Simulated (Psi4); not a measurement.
# wB97M-V/def2-TZVPP (core potential) run of I2 (iodine), part 2 of 2

Psi4 1.11. Earlier steps stand in the parts before.

## (3) The triplet, same level

The input, i2.xyz:

```xyz
2
I2
I      0.000000     0.000000     0.004660
I      0.000000     0.000000     2.660350
```

The input, run_ase.py:

```python
import numpy as np
from ase.calculators.psi4 import Psi4
from ase.io import read

mol = read('i2.xyz')
calc = Psi4(atoms=mol, method='wb97m-v', basis='def2-TZVPP', memory='1600MB', num_threads=1, charge=0, multiplicity=3, label='psi4-calc', reference='uks')
calc.psi4.set_options({'puream': True, 'e_convergence': 1e-09, 'd_convergence': 1e-08, 'scf_type': 'pk', 'dft_radial_points': 99, 'dft_spherical_points': 590, 'maxiter': 100})
mol.calc = calc

print(f'energy: {mol.get_potential_energy():.6f} eV')
```

Run with:

```
$ python run_ase.py
```

psi4-calc.dat:

```text
=> Loading Basis Set <=

    Name: DEF2-TZVPP
    Role: ORBITAL
    Keyword: BASIS

    !!!  WARNING: ECP capability is in beta. Please check occupations closely.  !!!

         ---------------------------------------------------------
                                   SCF
                              UKS Reference
                        1 Threads,   1525 MiB Core
         ---------------------------------------------------------

  ==> Geometry <==

    Molecular point group: c1
    Full point group: D_inf_h

    Geometry (in Angstrom), charge = 0, multiplicity = 3:

       Center              X                  Y                   Z               Mass
    ------------   -----------------  -----------------  -----------------  -----------------
         I            0.000000000000     0.000000000000    -1.327845000000   126.904471900000
         I            0.000000000000     0.000000000000     1.327845000000   126.904471900000

  Running in c1 symmetry.

  Rotational constants: A = ************  B =      0.03767  C =      0.03767 [cm^-1]
  Rotational constants: A = ************  B =   1129.31608  C =   1129.31608 [MHz]
  Nuclear repulsion =  124.538540518189222

  Charge       = 0
  Multiplicity = 3
  Electrons    = 50
  Nalpha       = 26
  Nbeta        = 24

  ==> Algorithm <==

  SCF Algorithm Type is PK.
  DIIS enabled.
  MOM disabled.
  Fractional occupation disabled.
  Guess Type is SAD.
  Energy threshold   = 1.00e-09
  Density threshold  = 1.00e-08
  Integral threshold = 1.00e-12

  ==> Primary Basis <==

  Basis Set: DEF2-TZVPP
    Blend: DEF2-TZVPP
    Number of shells: 32
    Number of basis functions: 100
    Number of Cartesian functions: 118
    Spherical Harmonics?: true
    Max angular momentum: 3

  Core potential: DEF2-TZVPP
    Number of shells: 8
    Number of ECP primitives: 58
    Number of ECP core electrons: 56
    Max angular momentum: 3

  ==> DFT Potential <==

   => LibXC <=

    Version 7.1.2

   => Composite Functional: WB97M-V <=

    wB97M-V Hyb-GGA Exchange-Correlation Functional

    Deriv               =              1
    GGA                 =           TRUE
    Meta                =           TRUE

    Exchange Hybrid     =           TRUE
    MP2 Hybrid          =          FALSE

   => Exchange-Correlation Functionals <=

    1.0000   wB97M-V exchange-correlation functional

   => Exact (HF) Exchange <=

    0.8500            HF,LR [omega = 0.3000]
    0.1500               HF

   => LibXC Density Thresholds  <==

    XC_HYB_MGGA_XC_WB97M_V:  1.00E-13

   => VV10 Non-Local Parameters <=

    VV10 B              =     6.0000E+00
    VV10 C              =     1.0000E-02

   => Molecular Quadrature <=

    Radial Scheme          =       TREUTLER
    Pruning Scheme         =           NONE
    Nuclear Scheme         =       TREUTLER

    Blocking Scheme        =         OCTREE
    BS radius alpha        =              1
    Pruning alpha          =              1
    Radial Points          =             99
    Spherical Points       =            590
    Total Points           =         103340
    Total Blocks           =            892
    Max Points             =            256
    Max Functions          =             95
    Weights Tolerance      =       1.00E-15

  ==> Integral Setup <==

  Using in-core PK algorithm.
   Calculation information:
      Number of atoms:                   2
      Number of AO shells:              32
      Number of primitives:             62
      Number of atomic orbitals:       118
      Number of basis functions:       100

      Integral cutoff                 1.00e-12
      Number of threads:                 1

  Performing in-core PK
  Using 38261325 doubles for integral storage.
  We computed 123114 shell quartets total.
  Whereas there are 139656 unique shell quartets.

  Computing range-separated integrals for PK
  We computed 123114 wK shell quartets total.
  Whereas there are 139656 wK unique shell quartets.

  ==> DiskJK: Disk-Based J/K Matrices <==

    J tasked:                  Yes
    K tasked:                  Yes
    wK tasked:                 Yes
    Omega:               3.000E-01
    Memory [MiB]:              762
    Schwarz Cutoff:          1E-12

  Cached 50.0% of DFT collocation blocks in 0.279 [GiB].

  Minimum eigenvalue in the overlap matrix is 4.4286861134E-03.
  Reciprocal condition number of the overlap matrix is 1.1130970937E-03.
    Using symmetric orthogonalization.

  ==> Pre-Iterations <==

  SCF Guess: Superposition of Atomic Densities via on-the-fly atomic UHF (no occupation information).

   -------------------------
    Irrep   Nso     Nmo
   -------------------------
     A        100     100
   -------------------------
    Total     100     100
   -------------------------

  ==> Iterations <==

                        Total Energy        Delta E     RMS |[F,P]|

   @UKS iter SAD:  -590.04004534057628   -5.90040e+02   0.00000e+00
   @UKS iter   1:  -595.05469520912584   -5.01465e+00   8.78829e-03 ADIIS/DIIS
   @UKS iter   2:  -595.23500731189358   -1.80312e-01   6.12333e-03 ADIIS/DIIS
   @UKS iter   3:  -595.32272060610092   -8.77133e-02   7.79717e-04 ADIIS/DIIS
   @UKS iter   4:  -595.32391282161655   -1.19222e-03   2.24891e-04 ADIIS/DIIS
   @UKS iter   5:  -595.32406806886058   -1.55247e-04   2.63528e-05 DIIS
   @UKS iter   6:  -595.32407580098084   -7.73212e-06   4.01606e-06 DIIS
   @UKS iter   7:  -595.32407608385813   -2.82877e-07   1.08167e-06 DIIS
   @UKS iter   8:  -595.32407609805148   -1.41933e-08   2.33530e-07 DIIS
   @UKS iter   9:  -595.32407609881034   -7.58860e-10   3.15051e-08 DIIS
   @UKS iter  10:  -595.32407609882500   -1.46656e-11   5.19746e-09 DIIS
  Energy and wave function converged.

  ==> Post-Iterations <==

   Electrons on quadrature grid:
      Nalpha   =   25.9999997540 ; deviation = -2.460e-07
      Nbeta    =   23.9999997711 ; deviation = -2.289e-07
      Ntotal   =   49.9999995251 ; deviation = -4.749e-07

   @Spin Contamination Metric:   9.334515010E-03
   @S^2 Expected:                2.000000000E+00
   @S^2 Observed:                2.009334515E+00
   @S   Expected:                1.000000000E+00
   @S   Observed:                1.000000000E+00

    Orbital Energies [Eh]
    ---------------------

    Alpha Occupied:

       1A     -7.038606     2A     -7.038603     3A     -5.044623
       4A     -5.044615     5A     -5.043484     6A     -5.043334
       7A     -5.033622     8A     -5.033615     9A     -2.069363
      10A     -2.067731    11A     -2.066465    12A     -2.066121
      13A     -2.058942    14A     -2.058853    15A     -2.058589
      16A     -2.057329    17A     -2.056253    18A     -2.054902
      19A     -0.887470    20A     -0.800484    21A     -0.493508
      22A     -0.442918    23A     -0.423446    24A     -0.375507
      25A     -0.353902    26A     -0.273637

    Alpha Virtual:

      27A      0.174965    28A      0.181704    29A      0.199747
      30A      0.208191    31A      0.212813    32A      0.226713
      33A      0.237041    34A      0.242616    35A      0.242694
      36A      0.245601    37A      0.313126    38A      0.316532
      39A      0.317248    40A      0.384293    41A      0.428636
      42A      0.434055    43A      0.447613    44A      0.730190
      45A      0.829408    46A      0.845524    47A      0.854956
      48A      0.890555    49A      0.893138    50A      0.934923
      51A      0.935015    52A      0.946223    53A      0.946283
      54A      0.983473    55A      0.983873    56A      1.071994
      57A      1.087135    58A      1.087435    59A      1.167764
      60A      1.187449    61A      1.248411    62A      1.262871
      63A      1.283810    64A      1.405653    65A      1.405753
      66A      1.423740    67A      1.452186    68A      1.452257
      69A      1.454387    70A      1.466491    71A      1.511395
      72A      1.525418    73A      1.618435    74A      1.702876
      75A      3.078549    76A      3.088076    77A      3.111890
      78A      3.113550    79A      3.135137    80A      3.140306
      81A      3.140341    82A      3.147090    83A      3.147095
      84A      3.175809    85A      3.175884    86A      3.297275
      87A      3.307383    88A      3.531952    89A      4.107249
      90A      4.348717    91A     34.707226    92A     34.713112
      93A     34.744965    94A     34.750892    95A     34.808479
      96A     34.915342    97A     42.776523    98A     43.023732
      99A    118.128629   100A    118.193055

    Beta Occupied:

       1A     -7.034620     2A     -7.034610     3A     -5.039262
       4A     -5.039243     5A     -5.038503     6A     -5.038376
       7A     -5.032000     8A     -5.031986     9A     -2.061834
      10A     -2.060293    11A     -2.058680    12A     -2.058284
      13A     -2.054268    14A     -2.054090    15A     -2.053817
      16A     -2.052801    17A     -2.052535    18A     -2.051278
      19A     -0.854302    20A     -0.752477    21A     -0.432015
      22A     -0.411127    23A     -0.376317    24A     -0.339170

    Beta Virtual:

      25A     -0.132407    26A     -0.039874    27A      0.182757
      28A      0.184873    29A      0.205721    30A      0.212527
      31A      0.236498    32A      0.243420    33A      0.244282
      34A      0.248529    35A      0.254301    36A      0.254750
      37A      0.319925    38A      0.336122    39A      0.336833
      40A      0.403278    41A      0.464911    42A      0.465077
      43A      0.466031    44A      0.753760    45A      0.862530
      46A      0.864368    47A      0.880076    48A      0.913781
      49A      0.914656    50A      0.957792    51A      0.958112
      52A      0.969886    53A      0.970217    54A      1.007229
      55A      1.007705    56A      1.097938    57A      1.102171
      58A      1.109680    59A      1.196240    60A      1.197194
      61A      1.278309    62A      1.288631    63A      1.290981
      64A      1.427456    65A      1.427550    66A      1.447253
      67A      1.472471    68A      1.472793    69A      1.479602
      70A      1.482390    71A      1.539219    72A      1.541712
      73A      1.636953    74A      1.712500    75A      3.084618
      76A      3.091587    77A      3.117120    78A      3.117918
      79A      3.140368    80A      3.144958    81A      3.145031
      82A      3.152019    83A      3.152112    84A      3.180953
      85A      3.180985    86A      3.304313    87A      3.311268
      88A      3.536740    89A      4.116112    90A      4.358419
      91A     34.712375    92A     34.714554    93A     34.750160
      94A     34.752332    95A     34.812859    96A     34.919792
      97A     42.780413    98A     43.027544    99A    118.128950
     100A    118.193373

    Final Occupation by Irrep:
              A
    DOCC [    24 ]
    SOCC [     2 ]
    NA   [    26 ]
    NB   [    24 ]

  @UKS Final Energy:  -595.32407609882500

   => Energetics <=

    Nuclear Repulsion Energy =            124.5385405181892224
    One-Electron Energy =               -1283.9992956303763094
    Two-Electron Energy =                 595.4749346425949170
    DFT Exchange-Correlation Energy =     -31.5282350502760558
    Empirical Dispersion Energy =           0.0000000000000000
    VV10 Nonlocal Energy =                  0.1899794210432337
    Total Energy =                       -595.3240760988250031

  UHF NO Occupations:
  HONO-2 :   24  A 1.9971691
  HONO-1 :   25  A 1.0000000
  HONO-0 :   26  A 1.0000000
  LUNO+0 :   27  A 0.0028309
  LUNO+1 :   28  A 0.0011618
  LUNO+2 :   29  A 0.0002677
  LUNO+3 :   30  A 0.0001321

Computation Completed

Properties will be evaluated at   0.000000,   0.000000,   0.000000 [a0]

Properties computed using the SCF density matrix

 Multipole Moments:

 ------------------------------------------------------------------------------------
     Multipole            Electronic (a.u.)      Nuclear  (a.u.)        Total (a.u.)
 ------------------------------------------------------------------------------------

 L = 1.  Multiply by 2.5417464519 to convert [e a0] to [Debye]
 Dipole X            :          0.0000000            0.0000000            0.0000000
 Dipole Y            :         -0.0000000            0.0000000           -0.0000000
 Dipole Z            :          0.0000000           -0.0000000            0.0000000
 Magnitude           :                                                    0.0000000

 ------------------------------------------------------------------------------------

	total time  =         33 seconds =       0.55 minutes
```

On the terminal:

```text
energy: -16199.593244 eV
```

Wall time 37 s (1 thread of Intel Xeon Platinum 8488C (Sapphire Rapids), shared host); peak memory 0.8 GiB.

## (4) Results

What follows sums up all 2 parts.

At wB97M-V/def2-TZVPP (core potential):

```
                                        quantity          value
                           singlet: total energy  -595.39742 Eh
                          singlet: dipole moment         0.00 D
                            singlet: HOMO energy       -9.43 eV
                            singlet: LUMO energy       -1.65 eV
                          singlet: HOMO–LUMO gap        7.78 eV
                           triplet: total energy  -595.32408 Eh
                          triplet: dipole moment         0.00 D
     triplet: HOMO energy (highest over α and β)       -7.45 eV
      triplet: LUMO energy (lowest over α and β)       -3.60 eV
                                   triplet: ⟨S²⟩          2.009
vertical energy of the triplet above the singlet       1.996 eV
```

At this shape the triplet lies 2.00 eV (193 kJ/mol) above the singlet.
